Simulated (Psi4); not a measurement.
# SnH4S (Sn(SH)H3): B3LYP/def2-QZVPD (density fitting, core potential, sweep point 6)

Aim: the vertical singlet–triplet gap of SnH4S (Sn(SH)H3) at B3LYP/def2-QZVPD (density fitting, core potential, sweep point 6), from 2 runs. The job is set up through a Python script.

The calculation is run with Psi4 1.11.

### Step 1. The molecule

SnH4S: 6 atoms, total charge 0, spin state singlet. SMILES: `[H][Sn]([H])([H])[SH]`. Geometry: a GFN2-xTB relaxation, a rough one for these elements and not checked as a minimum.

Bond lengths: Sn1–S2 2.389 Å, S2–H3 1.324 Å, Sn1–H4 1.663 Å, Sn1–H5 1.673 Å, Sn1–H6 1.676 Å. Angles: Sn1–S2–H3 95.6°, S2–Sn1–H4 106.7°, S2–Sn1–H5 110.6°, S2–Sn1–H6 110.3°, H4–Sn1–H5 110.1°, H4–Sn1–H6 110.0°, H5–Sn1–H6 109.1°.

### Step 2. A single-point energy at B3LYP/def2-QZVPD (density fitting, core potential, sweep point 6)

Contents of calc.py:

```python
import psi4

psi4.set_memory(1600000000)
psi4.set_num_threads(1)
psi4.core.set_output_file('psi4.out', False)

mol = psi4.geometry("""
0 1
Sn     0.200320    -0.012540    -0.547580
S      0.253630     0.008640     1.840730
H     -1.059420     0.065470     1.998090
H      1.781600    -0.013620    -1.062170
H     -0.593590     1.340570    -1.129870
H     -0.582540    -1.388520    -1.099190
units angstrom
symmetry c1
""")

psi4.set_options(dict(reference='rks', puream=True, scf_type='df', dft_radial_points=99, dft_spherical_points=590))

E = psi4.energy("b3lyp/def2-QZVPD")
print(f'total energy {E:.8f} hartree = {E * 27.211386:.5f} eV')
```

Command:

```console
$ python calc.py
```

psi4.out, shortened:

```text
[...]
    !!!  WARNING: ECP capability is in beta. Please check occupations closely.  !!!
[...]
  Running in c1 symmetry.
[...]
  Nuclear repulsion =  117.999332221613912
[...]
  Multiplicity = 1
[...]
  Nalpha       = 21
  Nbeta        = 21
[...]
    Number of basis functions: 299
[...]
   @DF-RKS iter   1:  -614.65756680078277   -8.56361e-01   2.99998e-03 DIIS/ADIIS
[...]
   @DF-RKS iter   8:  -615.02117395947903   -7.19135e-08   5.11694e-07 DIIS
[...]
    Orbital Energies [Eh]
    ---------------------
    Doubly Occupied:
       1A    -88.848964     2A     -7.931434     3A     -5.893757
       4A     -5.891505     5A     -5.886582     6A     -5.109804
       7A     -3.451923     8A     -3.449701     9A     -3.449274
      10A     -1.037645    11A     -1.036497    12A     -1.036000
      13A     -1.030993    14A     -1.030882    15A     -0.724213
      16A     -0.529060    17A     -0.410349    18A     -0.346085
      19A     -0.341697    20A     -0.316158    21A     -0.260617
[...]
  @DF-RKS Final Energy:  -615.02117395947903
   => Energetics <=
    Nuclear Repulsion Energy =            117.9993322216139120
    One-Electron Energy =               -1164.0633415524800967
    Two-Electron Energy =                 467.6760121907921643
    DFT Exchange-Correlation Energy =     -36.6331768194051506
    Empirical Dispersion Energy =           0.0000000000000000
    VV10 Nonlocal Energy =                  0.0000000000000000
    Total Energy =                       -615.0211739594792562
[...]
 Multipole Moments:
 ------------------------------------------------------------------------------------
     Multipole            Electronic (a.u.)      Nuclear  (a.u.)        Total (a.u.)
 ------------------------------------------------------------------------------------
 L = 1.  Multiply by 2.5417464519 to convert [e a0] to [Debye]
 Dipole X            :          0.7328163           -0.9838594           -0.2510431
 Dipole Y            :         -0.3587714            0.3700794            0.0113080
 Dipole Z            :        -35.0377365           34.5741489           -0.4635876
 Magnitude           :                                                    0.5273177
[...]
```

On the terminal:

```text
total energy -615.02117396 hartree = -16735.57856 eV
```

Run time: 95 s. Hardware: 1 thread of Intel Xeon Platinum 8259CL at 2.50GHz (Skylake/Cascade Lake), shared host; peak memory 1.3 GiB.

### Step 3. The triplet

Contents of run.py:

```python
import psi4

psi4.set_memory('1600 MB')
psi4.set_num_threads(1)
psi4.set_output_file('run.log', False)

mol = psi4.geometry("""
0 3
Sn     0.200320    -0.012540    -0.547580
S      0.253630     0.008640     1.840730
H     -1.059420     0.065470     1.998090
H      1.781600    -0.013620    -1.062170
H     -0.593590     1.340570    -1.129870
H     -0.582540    -1.388520    -1.099190
symmetry c1
""")

psi4.set_options({
    'basis': 'def2-QZVPD',
    'reference': 'uks',
    'puream': True,
    'scf_type': 'df',
    'dft_radial_points': 99,
    'dft_spherical_points': 590,
    'maxiter': 150,
})

e = psi4.energy('b3lyp', molecule=mol)
print(f'b3lyp energy: {e:.10f} Eh')
```

Command:

```console
$ python run.py
```

run.log, shortened:

```text
[...]
    !!!  WARNING: ECP capability is in beta. Please check occupations closely.  !!!
[...]
  Running in c1 symmetry.
[...]
  Nuclear repulsion =  117.999332221613912
[...]
  Multiplicity = 3
[...]
  Nalpha       = 22
  Nbeta        = 20
[...]
    Number of basis functions: 299
[...]
   @DF-UKS iter   1:  -614.38030955432146   -5.79104e-01   3.20325e-03 ADIIS/DIIS
[...]
   @DF-UKS iter  13:  -614.84106668981110   -4.94913e-07   5.67366e-07 DIIS
[...]
   @S^2 Observed:                2.005841264E+00
[...]
    Orbital Energies [Eh]
    ---------------------
    Alpha Occupied:
       1A    -88.936926     2A     -8.018957     3A     -5.986448
       4A     -5.977466     5A     -5.974076     6A     -5.092952
       7A     -3.435674     8A     -3.432688     9A     -3.431254
      10A     -1.023209    11A     -1.021449    12A     -1.019543
      13A     -1.014671    14A     -1.014273    15A     -0.809382
      16A     -0.538397    17A     -0.470588    18A     -0.386394
      19A     -0.371026    20A     -0.336442    21A     -0.334891
      22A     -0.100198
    Alpha Virtual:
      23A     -0.043487    24A     -0.005538    25A      0.003950
[...]
  @DF-UKS Final Energy:  -614.84106668981110
   => Energetics <=
    Nuclear Repulsion Energy =            117.9993322216139120
    One-Electron Energy =               -1162.9655321138909585
    Two-Electron Energy =                 466.7169241383985536
    DFT Exchange-Correlation Energy =     -36.5917909359325861
    Empirical Dispersion Energy =           0.0000000000000000
    VV10 Nonlocal Energy =                  0.0000000000000000
    Total Energy =                       -614.8410666898111003
[...]
 Multipole Moments:
 ------------------------------------------------------------------------------------
     Multipole            Electronic (a.u.)      Nuclear  (a.u.)        Total (a.u.)
 ------------------------------------------------------------------------------------
 L = 1.  Multiply by 2.5417464519 to convert [e a0] to [Debye]
 Dipole X            :          0.8334741           -0.9838594           -0.1503853
 Dipole Y            :         -0.3616287            0.3700794            0.0084507
 Dipole Z            :        -33.9849949           34.5741489            0.5891540
 Magnitude           :                                                    0.6081032
[...]
```

Standard output:

```text
b3lyp energy: -614.8410666898 Eh
```

Run time: 3 min. Hardware: 1 thread of Intel Xeon Platinum 8259CL at 2.50GHz (Skylake/Cascade Lake), shared host; peak memory 1.3 GiB.

### Step 4. Summary of results

At B3LYP/def2-QZVPD (density fitting, core potential, sweep point 6):

```
                                        quantity          value
                           singlet: total energy  -615.02117 Eh
                          singlet: dipole moment         1.34 D
                            singlet: HOMO energy       -7.09 eV
                            singlet: LUMO energy       -0.99 eV
                          singlet: HOMO–LUMO gap        6.10 eV
                           triplet: total energy  -614.84107 Eh
                          triplet: dipole moment         1.55 D
     triplet: HOMO energy (highest over α and β)       -2.73 eV
                                   triplet: ⟨S²⟩          2.006
vertical energy of the triplet above the singlet       4.901 eV
```

At this shape the triplet lies 4.90 eV (473 kJ/mol) above the singlet.
